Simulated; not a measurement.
# Ba2HfC2: what a guessed cell relaxes into, part 2 of 2

Aim: relax a trial structure of Ba2HfC2 and see where it ends.

DFT PBE, scalar-relativistic, plane waves, PAW. Earlier steps stand in the parts before.

### Step 4. Relaxation on the finer mesh

The end of the coarse run is made exact in the group found at a tolerance of 0.06 Å and reduced to its primitive cell.

input.yaml

```yaml
crystal:
  lattice:
    - [5.2277975729, 0.0, 0.0]
    - [-2.6138987865, 4.527405504, 0.0]
    - [0.0, 0.0, 5.7044082563]
  atoms:
    - { symbol: Ba, position: [0.3333333333, 0.6666666667, 0.3507955882] }
    - { symbol: Ba, position: [0.6666666667, 0.3333333333, 0.6492044118] }
    - { symbol: Hf, position: [0.0, 0.0, 0.0] }
    - { symbol: C, position: [0.0, 0.0, 0.6185043391] }
    - { symbol: C, position: [0.0, 0.0, 0.3814956609] }
basis:
  ecutwfc: 420
kpoints:
  mp_grid: { grid: [12, 12, 8] }
hamiltonian:
  xc: pbe
scf:
  occupations: { method: gaussian, width: 0.1 }
output:
  forces: true
  stress: true
  eigenvalues: true
  write_density: true
  write_potential: true
  elf: true
  volumetric_format: npy
relax:
  adjacent_minimum: "off"
  f_tol: 0.01
  max_steps: 80
  cell: { stress_tol: 0.05 }
```

The run is started by

```console
dft run input.yaml --threads 1 --pin off --max-ram 2560MiB --backend cpu --events-out ev --progress --plain --runs-dir out
```

The program printed:

```text
Warning: RAYON_NUM_THREADS=1 ignored (pool sized by the plan → 1); use --threads N
Engine: dft, aarch64-unknown-linux-gnu
Pseudopotentials: kind: paw
Pseudopotential: Ba, paw, valence charge 10, recommended cutoff 420 eV (normal), Ba.paw
Pseudopotential: Hf, paw, valence charge 26, recommended cutoff 420 eV (normal), Hf.paw
Pseudopotential: C, paw, valence charge 4, recommended cutoff 420 eV (normal), C.paw
Functional definition: PBE
  parameter kappa = 0.804
  parameter beta = 0.06672455060314922
  exchange = pbe_x(kappa = kappa, mu = beta*pi^2/3)
  correlation = pbe_c(beta = beta)
Crystal: 5 atoms, lattice volume = 135.014 Å³
Basis set: ecut = 420 eV, 2593 PW (Γ), exchange–correlation on 72×72×80 points (8 copies of the dense FFT grid, shifted against one another)
Bands: 33, of which v1, the nominal top of the filled ones, is band 27 counted from 1 (26 counted from 0)
Symmetry: 12 space group operations
Space group: P-3m1 (ITA 164), of the structure as read, at distance tolerance 5.1e-5 Å
k-points: 131 of 1152
Non-local potential: Ba, projectors of the file, l = 0: 3, l = 1: 2, l = 2: 2, l = 3: 2
Non-local potential: Hf, projectors of the file, l = 0: 3, l = 1: 2, l = 2: 2, l = 3: 3
Non-local potential: C, projectors of the file, l = 0: 2, l = 1: 2, l = 2: 1
PAW form: soft (Blöchl's): semilocal exchange-correlation on the pseudo side does not see the compensation charge
PAW one-centre angular grid: Ba, 194 points (default); XC on 64 Gauss nodes
PAW one-centre angular grid: Hf, 590 points (default); XC on 64 Gauss nodes
PAW one-centre angular grid: C, 110 points (default); XC on 64 Gauss nodes
Initial density: superposition of atomic densities (neutral atoms: chi_scale 0, normalization atom), corrected by the library's trained network
Initial wavefunctions: pseudopotential atomic-orbital guess
Functional: x = pbe(κ = 0.804, μ = 0.2195149727645171), c = pbe(β = 0.06672455060314922)
SCF iter   1: F=—  HF=-28120.804682 eV  |F-HF|=—  |Δ(HF+E_count)|=         —  Δρ=6.89e-3  dr2=1.40e-1  ethr=1.77e-3  ⟨swp⟩=7.1  Hψ=19672  notcnv=0
preconditioner: auto → Kerker (q_TF=auto, 2.342 Å⁻¹)  [metal: Δε(μ)=0.021 eV  Ē_g=11.189 eV  σ=0.100 eV  W_gap=0.12  n_scr=22 (ndim 8)  ℏωp=20.7 eV  f_vac=0.000  D(μ)=4.11/eV (n_scr^D=22)]
SCF iter   2: F=—  HF=-28120.782637 eV  |F-HF|=—  |Δ(HF+E_count)|=   2.20e-2  Δρ=3.31e-3  dr2=2.79e-2  ethr=2.59e-4  ⟨swp⟩=1.3  Hψ=5444  notcnv=0  defer=1
SCF iter   3: F=—  HF=-28120.777299 eV  |F-HF|=—  |Δ(HF+E_count)|=   5.34e-3  Δρ=1.04e-3  dr2=4.43e-3  ethr=5.17e-5  ⟨swp⟩=2.0  Hψ=7694  notcnv=0  defer=1
SCF iter   4: F=—  HF=-28120.776746 eV  |F-HF|=—  |Δ(HF+E_count)|=   5.53e-4  Δρ=6.29e-4  dr2=9.20e-4  ethr=8.20e-6  ⟨swp⟩=2.0  Hψ=7803  notcnv=0  defer=1
SCF iter   5: F=—  HF=-28120.776402 eV  |F-HF|=—  |Δ(HF+E_count)|=   3.44e-4  Δρ=3.12e-4  dr2=2.82e-4  ethr=1.70e-6  ⟨swp⟩=2.0  Hψ=7761  notcnv=0  defer=1
SCF iter   6: F=—  HF=-28120.776376 eV  |F-HF|=—  |Δ(HF+E_count)|=   2.52e-5  Δρ=8.80e-5  dr2=1.93e-5  ethr=5.22e-7  ⟨swp⟩=2.1  Hψ=6808  notcnv=0  defer=1
SCF iter   7: F=—  HF=-28120.776396 eV  |F-HF|=—  |Δ(HF+E_count)|=   1.98e-5  Δρ=2.10e-5  dr2=7.69e-7  ethr=3.57e-8  ⟨swp⟩=2.0  Hψ=7708  notcnv=0  defer=16
SCF iter   8: F=-28120.776396 eV  HF=-28120.776396 eV  |F-HF|=2.31e-8  |Δ(HF+E_count)|=   2.18e-7  Δρ=6.62e-6  dr2=7.02e-8  ethr=1.85e-10  ⟨swp⟩=11.9  Hψ=38281  notcnv=0
SCF 1 converged in 8 iterations: F = -28120.776396 eV  dr2 = 7.02e-8
relax step   1: F+E_penalty+E_count = -28120.77639642 eV  Δ(F+E_penalty+E_count) = +0.000e0 eV  max|allowed force component| = 4.137e-2 eV/Å  Δτ_max = 0.0000 Å  P = +0.049 GPa  Ω = 135.014 Å³  (8 SCF iters, dr2 threshold 1.00e-7 eV, accepted)
Crystal: 5 atoms, lattice volume = 135.213 Å³
Initial density: handed on by an earlier stage of this run
Initial wavefunctions: those handed on with the density
iter 1 solved again at ethr=2.84e-5 eV; its pass at ethr=3.10e-3 eV (dr2=1.53e-2 eV) is discarded
SCF iter   1: F=—  HF=-28120.779291 eV  |F-HF|=—  |Δ(HF+E_count)|=         —  Δρ=1.61e-3  dr2=1.54e-2  ethr=2.84e-5  ⟨swp⟩=1.9  Hψ=18944  notcnv=0
preconditioner: auto → Kerker (q_TF=auto, 2.341 Å⁻¹)  [metal: Δε(μ)=0.003 eV  Ē_g=11.164 eV  σ=0.100 eV  W_gap=0.02  n_scr=22 (ndim 8)  ℏωp=20.7 eV  f_vac=0.000  D(μ)=5.81/eV (n_scr^D=58)]
SCF iter   2: F=—  HF=-28120.777406 eV  |F-HF|=—  |Δ(HF+E_count)|=   1.88e-3  Δρ=7.19e-4  dr2=3.11e-3  ethr=2.84e-5  ⟨swp⟩=1.9  Hψ=4621  notcnv=0
SCF iter   3: F=—  HF=-28120.776895 eV  |F-HF|=—  |Δ(HF+E_count)|=   5.11e-4  Δρ=3.45e-4  dr2=7.79e-4  ethr=5.76e-6  ⟨swp⟩=2.0  Hψ=5963  notcnv=0
SCF iter   4: F=—  HF=-28120.776729 eV  |F-HF|=—  |Δ(HF+E_count)|=   1.66e-4  Δρ=1.98e-4  dr2=1.52e-4  ethr=1.44e-6  ⟨swp⟩=2.0  Hψ=6181  notcnv=0
SCF iter   5: F=—  HF=-28120.776683 eV  |F-HF|=—  |Δ(HF+E_count)|=   4.64e-5  Δρ=8.98e-5  dr2=1.75e-5  ethr=2.82e-7  ⟨swp⟩=2.0  Hψ=6948  notcnv=0
SCF iter   6: F=—  HF=-28120.776700 eV  |F-HF|=—  |Δ(HF+E_count)|=   1.69e-5  Δρ=2.62e-5  dr2=1.47e-6  ethr=3.24e-8  ⟨swp⟩=2.0  Hψ=7901  notcnv=0
SCF iter   7: F=-28120.776700 eV  HF=-28120.776700 eV  |F-HF|=8.85e-8  |Δ(HF+E_count)|=   3.43e-7  Δρ=7.21e-6  dr2=1.06e-7  ethr=1.98e-10  ⟨swp⟩=9.8  Hψ=36792  notcnv=0
SCF 2 converged in 7 iterations: F = -28120.776700 eV  dr2 = 1.06e-7
relax step   2: F+E_penalty+E_count = -28120.77670004 eV  Δ(F+E_penalty+E_count) = -3.036e-4 eV  max|allowed force component| = 6.749e-2 eV/Å  Δτ_max = 0.0254 Å  P = +0.089 GPa  Ω = 135.213 Å³  energy of the carried Pulay correction = -1.064e-4 eV  (7 SCF iters, dr2 threshold 1.07e-7 eV, accepted)
Crystal: 5 atoms, lattice volume = 135.421 Å³
iter 1 solved again at ethr=2.32e-6 eV; its pass at ethr=3.10e-3 eV (dr2=1.25e-3 eV) is discarded
SCF iter   1: F=—  HF=-28120.777160 eV  |F-HF|=—  |Δ(HF+E_count)|=         —  Δρ=4.70e-4  dr2=1.30e-3  ethr=2.32e-6  ⟨swp⟩=2.0  Hψ=18580  notcnv=0
preconditioner: auto → Kerker (q_TF=auto, 2.341 Å⁻¹)  [metal: Δε(μ)=0.007 eV  Ē_g=11.165 eV  σ=0.100 eV  W_gap=0.04  n_scr=22 (ndim 8)  ℏωp=20.7 eV  f_vac=0.000  D(μ)=5.35/eV (n_scr^D=52)]
SCF iter   2: F=—  HF=-28120.777005 eV  |F-HF|=—  |Δ(HF+E_count)|=   1.55e-4  Δρ=2.36e-4  dr2=3.05e-4  ethr=2.32e-6  ⟨swp⟩=1.9  Hψ=4616  notcnv=0
SCF iter   3: F=—  HF=-28120.776957 eV  |F-HF|=—  |Δ(HF+E_count)|=   4.81e-5  Δρ=1.12e-4  dr2=6.98e-5  ethr=5.64e-7  ⟨swp⟩=2.0  Hψ=6150  notcnv=0
SCF iter   4: F=—  HF=-28120.776952 eV  |F-HF|=—  |Δ(HF+E_count)|=   4.92e-6  Δρ=5.98e-5  dr2=1.45e-5  ethr=1.29e-7  ⟨swp⟩=2.0  Hψ=6413  notcnv=0
SCF iter   5: F=—  HF=-28120.776949 eV  |F-HF|=—  |Δ(HF+E_count)|=   3.07e-6  Δρ=2.35e-5  dr2=1.48e-6  ethr=2.69e-8  ⟨swp⟩=2.0  Hψ=7155  notcnv=0
SCF iter   6: F=-28120.776949 eV  HF=-28120.776949 eV  |F-HF|=1.33e-8  |Δ(HF+E_count)|=   2.11e-8  Δρ=7.25e-6  dr2=1.03e-7  ethr=5.27e-10  ⟨swp⟩=12.0  Hψ=39633  notcnv=0
SCF 3 converged in 6 iterations: F = -28120.776949 eV  dr2 = 1.03e-7
  Residual-converged pass: ⟨swp⟩=1.1  Hψ=4854  notcnv=0  max |occ|·‖R‖ = 7.0e-9 eV (tolerance 1.0e-8 eV)  dr2=1.03e-7  dr2_onsite=4.93e-8  max |Δocc| = 3.1e-10
relax step   3: F+E_penalty+E_count = -28120.77694934 eV  Δ(F+E_penalty+E_count) = -2.493e-4 eV  max|allowed force component| = 2.250e-2 eV/Å  Δτ_max = 0.0093 Å  P = -0.017 GPa  Ω = 135.421 Å³  energy of the carried Pulay correction = -2.173e-4 eV  (6 SCF iters, dr2 threshold 2.85e-7 eV, accepted)
Crystal: 5 atoms, lattice volume = 135.403 Å³
iter 1 solved again at ethr=6.72e-9 eV; its pass at ethr=3.10e-3 eV (dr2=3.63e-6 eV) is discarded
SCF iter   1: F=—  HF=-28120.776950 eV  |F-HF|=—  |Δ(HF+E_count)|=         —  Δρ=4.43e-5  dr2=3.92e-6  ethr=6.72e-9  ⟨swp⟩=2.0  Hψ=19957  notcnv=0
preconditioner: auto → Kerker (q_TF=auto, 2.341 Å⁻¹)  [metal: Δε(μ)=0.014 eV  Ē_g=11.166 eV  σ=0.100 eV  W_gap=0.08  n_scr=22 (ndim 8)  ℏωp=20.7 eV  f_vac=0.000  D(μ)=5.44/eV (n_scr^D=52)]
SCF iter   2: F=—  HF=-28120.776965 eV  |F-HF|=—  |Δ(HF+E_count)|=   1.49e-5  Δρ=1.91e-5  dr2=4.79e-7  ethr=6.72e-9  ⟨swp⟩=2.0  Hψ=5228  notcnv=0
SCF iter   3: F=—  HF=-28120.776965 eV  |F-HF|=—  |Δ(HF+E_count)|=   1.07e-7  Δρ=6.03e-6  dr2=7.42e-8  ethr=8.87e-10  ⟨swp⟩=2.0  Hψ=6785  notcnv=0
SCF iter   4: F=-28120.776965 eV  HF=-28120.776965 eV  |F-HF|=2.48e-8  |Δ(HF+E_count)|=   3.40e-9  Δρ=2.72e-6  dr2=1.72e-8  ethr=5.86e-11  ⟨swp⟩=9.1  Hψ=32540  notcnv=0
SCF 4 converged in 4 iterations: F = -28120.776965 eV  dr2 = 1.72e-8
relax step   4: F+E_penalty+E_count = -28120.77696518 eV  Δ(F+E_penalty+E_count) = -1.584e-5 eV  max|allowed force component| = 8.654e-3 eV/Å  Δτ_max = 0.0001 Å  P = -0.004 GPa  Ω = 135.403 Å³  energy of the carried Pulay correction = -2.074e-4 eV  (4 SCF iters, dr2 threshold 3.16e-8 eV, accepted)
Initial wavefunctions: pseudopotential atomic-orbital guess (no wavefunctions were taken with the density)
iter 1 solved again at ethr=3.49e-7 eV; its pass at ethr=3.10e-3 eV (dr2=1.89e-4 eV) is discarded
SCF iter   1: F=—  HF=-28120.777148 eV  |F-HF|=—  |Δ(HF+E_count)|=         —  Δρ=6.94e-6  dr2=2.69e-8  ethr=3.49e-7  ⟨swp⟩=3.2  Hψ=32171  notcnv=0
eigensolver tolerance schedule: the retry pair's looser diagonalisation over-reported the residual by 7026.97 of it (diagonalisation noise at 3.81 of the residual, at the tolerance the schedule requests for it); recorded, not acted on — ethr = c·dr2/N_el stays at c = 1.0e-1
preconditioner: auto → Kerker (q_TF=auto, 2.341 Å⁻¹)  [metal: Δε(μ)=0.014 eV  Ē_g=11.166 eV  σ=0.100 eV  W_gap=0.08  n_scr=22 (ndim 8)  ℏωp=20.7 eV  f_vac=0.000  D(μ)=5.45/eV (n_scr^D=52)]
SCF iter   2: F=—  HF=-28120.777165 eV  |F-HF|=—  |Δ(HF+E_count)|=   1.67e-5  Δρ=3.88e-6  dr2=1.19e-8  ethr=4.97e-11  ⟨swp⟩=4.0  Hψ=12582  notcnv=0
SCF iter   3: F=—  HF=-28120.777165 eV  |F-HF|=—  |Δ(HF+E_count)|=   1.49e-8  Δρ=1.54e-6  dr2=4.17e-9  ethr=2.20e-11  ⟨swp⟩=2.3  Hψ=6104  notcnv=0
SCF iter   4: F=—  HF=-28120.777165 eV  |F-HF|=—  |Δ(HF+E_count)|=   1.23e-9  Δρ=6.46e-7  dr2=1.08e-9  ethr=7.72e-12  ⟨swp⟩=2.0  Hψ=7758  notcnv=0
SCF iter   5: F=—  HF=-28120.777165 eV  |F-HF|=—  |Δ(HF+E_count)|=  1.64e-10  Δρ=2.95e-7  dr2=1.85e-10  ethr=2.01e-12  ⟨swp⟩=2.0  Hψ=6166  notcnv=0
SCF iter   6: F=-28120.777165 eV  HF=-28120.777165 eV  |F-HF|=2.18e-11  |Δ(HF+E_count)|=  3.27e-11  Δρ=1.17e-7  dr2=1.47e-11  ethr=1.00e-12  ⟨swp⟩=6.4  Hψ=25026  notcnv=0
SCF 5 converged in 6 iterations: F = -28120.777165 eV  dr2 = 1.47e-11
relax step   5: F+E_penalty+E_count = -28120.77716512 eV  Δ(F+E_penalty+E_count) = -1.999e-4 eV  max|allowed force component| = 8.694e-3 eV/Å  Δτ_max = 0.0000 Å  P = -0.002 GPa  Ω = 135.403 Å³  stress off target by 3.87e-3 GPa  SCF on the basis re-selected at this cell (its energy is not comparable with the rows above)  (6 SCF iters)
basis re-selected at this cell: Δ(F+E_penalty+E_count) = -1.999e-4 eV, ΔP = +0.002 GPa vs the last step (what re-selecting the basis moved, of the pressure what is left beyond the Pulay correction that the steps carried, after the strain that the cell walked since its last selection, with what the two solves' SCF thresholds leave and, on support functions, any second-order correction that the steps lacked; it is no measure of the basis error at this ecutwfc). This SCF's stress stands 3.87e-3 GPa from its target on what of the cell is left free (relax.cell.stress_tol is 5.00e-2 GPa) and its largest allowed force component is 8.69e-3 eV/Å (relax.f_tol is 1.00e-2 eV/Å): within both
SCF converged after 6 iterations
Free energy (F): -28120.777165 eV
Harris-Foulkes:  -28120.777165 eV  (|F-HF|=2.18e-11)
Internal energy: -28120.749937 eV  (E = F + TS)
E sigma→0 (E₀):  -28120.763551 eV
Entropy (-TS):   -0.027228 eV (-5.446 meV/atom)
Fermi energy:    9.658452 eV
--- Per-component energies (eV) ---
  E_band       = -304.533517
  E_kinetic    = 933.519461
  E_local      = -8596.597909  (includes V_loc(G=0)·N_el)
  E_nonlocal   = -1074.925756
  E_hartree    = 3874.391754
  E_xc         = -730.357351
  E_vxc        = -653.923619  (∫ρ·V_xc dr)
  E_paw        = -17576.957025  (= ΣΔE_a)
  E_vpaw       = 1338.610696  (= ΣTr[D̂ρ^β])
  E_aug_tail   = 0.000008  (compensation charges beyond the density's cutoff)
  E_ewald      = -4949.823119
  E_smearing   = -0.027228  (= −TS)
  E_closure    = 0.000000  (closes the sum)
  Σ components = -28120.777165   (vs F -28120.777165, Δ=0.00e0)
--- Forces (eV/Å), atoms counted from 1 ---
  atom   1  Ba     0.00000000    -0.00000000    -0.00039385
  atom   2  Ba     0.00000000     0.00000000     0.00039385
  atom   3  Hf     0.00000000     0.00000000     0.00000000
  atom   4  C      0.00000000    -0.00000000    -0.00869405
  atom   5  C      0.00000000     0.00000000     0.00869405
  max |Σ_I F_I| component: 2.31e-17 eV/Å
--- Stress (GPa, compression-positive) ---
       -0.000851      -0.000000      -0.000000
       -0.000000      -0.000851       0.000000
       -0.000000       0.000000      -0.003867
  P = ⅓ Tr σ = -0.0019 GPa (-0.019 kbar)
--- Band table (eV; the first three rows and the last of 131) ---
  k-point 0: bands = ["-52.7341", "-21.5735", "-21.5735", "-21.0664", "-18.6617", "-18.3051", "-4.4987", "-4.1890", "-4.1890", "-3.7773", "-3.5436", "-3.4255", "-3.4255", "-2.9024", "-2.9007", "-2.6751", "-2.6751", "-2.5381", "-2.5381", "-2.5272", "3.8842", "4.5395", "5.8501", "5.8501", "7.5165", "8.5282", "8.5282", "9.9898", "9.9898", "10.8255", "13.0592", "13.0592", "13.1052"]
  k-point 1: bands = ["-52.7341", "-21.5735", "-21.5735", "-21.0667", "-18.6604", "-18.3062", "-4.4879", "-4.1860", "-4.1860", "-3.7672", "-3.5545", "-3.4286", "-3.4286", "-2.9024", "-2.9008", "-2.6754", "-2.6754", "-2.5383", "-2.5383", "-2.5238", "3.3400", "5.1456", "5.7975", "5.7975", "7.6035", "8.6521", "8.6521", "9.9946", "9.9946", "10.9161", "12.5833", "12.5833", "13.1828"]
  k-point 2: bands = ["-52.7341", "-21.5735", "-21.5735", "-21.0673", "-18.6571", "-18.3089", "-4.4617", "-4.1787", "-4.1787", "-3.7399", "-3.5829", "-3.4364", "-3.4364", "-2.9024", "-2.9008", "-2.6759", "-2.6759", "-2.5385", "-2.5385", "-2.5148", "2.7067", "5.6828", "5.6828", "5.9506", "7.8120", "8.9585", "8.9585", "9.9936", "9.9936", "11.1605", "12.1744", "12.1744", "12.6341"]
  k-point 130: bands = ["-52.7341", "-21.5752", "-21.5752", "-21.0658", "-18.4806", "-18.4806", "-5.2137", "-4.3075", "-4.3075", "-3.3190", "-3.3062", "-3.3062", "-3.2117", "-2.9022", "-2.9018", "-2.6783", "-2.6783", "-2.5389", "-2.5389", "-2.4879", "2.3020", "5.8736", "5.8736", "7.1191", "9.0852", "9.3231", "9.3231", "10.4588", "10.4588", "11.6041", "11.6041", "11.9673", "11.9673"]
--- Relaxed structure (4 steps of the walk, 4 accepted, 1 SCFs on fresh bases) ---
  F+E_penalty+E_count = -28120.77716512 eV   max|allowed force component| = 8.694e-3 eV/Å   (the final SCF, on the basis selected at the relaxed cell)
  cell:  # Å, volume = 135.4026 Å³
    - [5.234592285200556, 2.8905147398541542e-11, 1.700924705935224e-33]
    - [-2.6172961426253103, 4.533289897423266, -8.50462352975746e-34]
    - [1.855995531684546e-33, 0.0, 5.705985047447447]
  atoms:
    - { symbol: Ba, position: [0.33333333333333337, 0.6666666666666669, 0.3479931789023263] }
    - { symbol: Ba, position: [0.6666666666666669, 0.33333333333333337, 0.6520068210976739] }
    - { symbol: Hf, position: [-6.817204794029897e-36, 4.7856795366665744e-36, 1.2259122591389312e-19] }
    - { symbol: C, position: [4.02209388805441e-35, -3.775369412250541e-35, 0.6183825299502029] }
    - { symbol: C, position: [-3.486433652384602e-36, -8.507874731752175e-36, 0.3816174700497972] }
```

Run time: 7.1 min. Hardware: 1 thread of Arm Neoverse N1, shared host; peak memory 0.72 GiB.

The steps of the relaxation:

```csv
step,E - E(step 1) (eV/cell),largest force component (eV/Å),pressure (GPa),volume (Å³)
1,0.0000,0.0414,0.05,135.01
2,-0.0003,0.0675,0.09,135.21
3,-0.0006,0.0225,-0.02,135.42
4,-0.0006,0.0087,0.00,135.40
5,-0.0008,0.0087,0.00,135.40
```

Step 1 is the start. Step 5 repeats the geometry before it on a plane-wave basis chosen anew for that cell, so its energy need not be comparable with the rows above.

|  | before | after | change |
| --- | --- | --- | --- |
| a (Å) | 5.228 | 5.235 | +0.1 % |
| b (Å) | 5.228 | 5.235 | +0.1 % |
| c (Å) | 5.704 | 5.706 | 0.0 % |
| volume (Å³/atom) | 27.00 | 27.08 | +0.3 % |
| shortest distance (Å) | 1.352 | 1.351 | -0.1 % |
| space group (0.01 Å) | P-3m1 | P-3m1 | same |

Forces and stress were held to the start's 12 operations: a distortion of lower symmetry was not tested.

Density in a lattice plane of the grid's cell (edges 5.23 and 5.71 Å, at 0.000 of the third edge), which holds Hf and C.

Ten even steps from '0' (0.05 e/Å³) to '9' (35.56 e/Å³):
```
6520000000000000000025
2110000000000000000011
0000000000000000000000
0000000000000000000000
0000000000000000000000
0000000000000000000000
0000000000000000000000
0000000000000000000000
0000000000000000000000
0000000000000000000000
0000000000000000000000
0000000000000000000000
0000000000000000000000
0000000000000000000000
0000000000000000000000
0000000000000000000000
0000000000000000000000
2110000000000000000011
6520000000000000000025
9731000000000000000137
```
Columns run along the first of these edges and rows up along the second, over one cell in 22 and 20 even steps from the bottom left corner. Atoms in the plane (fractional): Hf at (1.00, 0.00), C at (0.00, 0.62), C at (1.00, 0.38).

ELF in the same plane.

Ten even steps from '0' (0.04) to '9' (0.90):
```
9986212344333443212689
9863112332111233211368
4421112211000112211124
3333332110000011233333
8887652100000001256788
8999863100111001268999
2478852000111000258874
0257741000010000147752
7777531000000000135777
9987531000000000135789
7777531000000000135777
0257741000010000147752
2478852000111000258874
8999862100111001368999
8887652100000001256788
3333332110000011233333
4421112211000112211124
9863112332111233211368
9986212344333443212689
8897312354434453213798
```
Columns run along the first of these edges and rows up along the second, over one cell in 22 and 20 even steps from the bottom left corner. Atoms in the plane (fractional): Hf at (1.00, 0.00), C at (0.00, 0.62), C at (1.00, 0.38).

Both are smooth fields of the valence electrons: close to the nuclei they are not physical.

The highest ELF values outside the cores: 0.90 on the C–C line, 0.6 Å from C; 0.88 in the shell around C, 0.7 Å from C; 0.50 between the atoms, 2.1 Å from Hf.

### Step 5. What came out

This closing draws on all 2 parts. Changes of volume or cell count from the first structure of part 1.

```
                              quantity                                                                       value
symmetry at the end (tolerance 0.05 Å)                                                 space group P-3m1 (No. 164)
                     conventional cell  a = 5.235 Å, b = 5.235 Å, c = 5.706 Å, α = 90.00°, β = 90.00°, γ = 120.00°
                                volume                                                               27.08 Å³/atom
              energy over the elements                                                               +0.31 eV/atom
                       gap on the mesh                                                                none (metal)
```

What this shows: The space group P-3m1 (No. 164) is kept, and the volume per atom grows by 8.5 % from the first guess. The formation energy is positive, so the separate elements lie lower. No finished test with a distortion of lower symmetry is shown, so the end may be a saddle point. Spin-orbit coupling is left out for Hf.
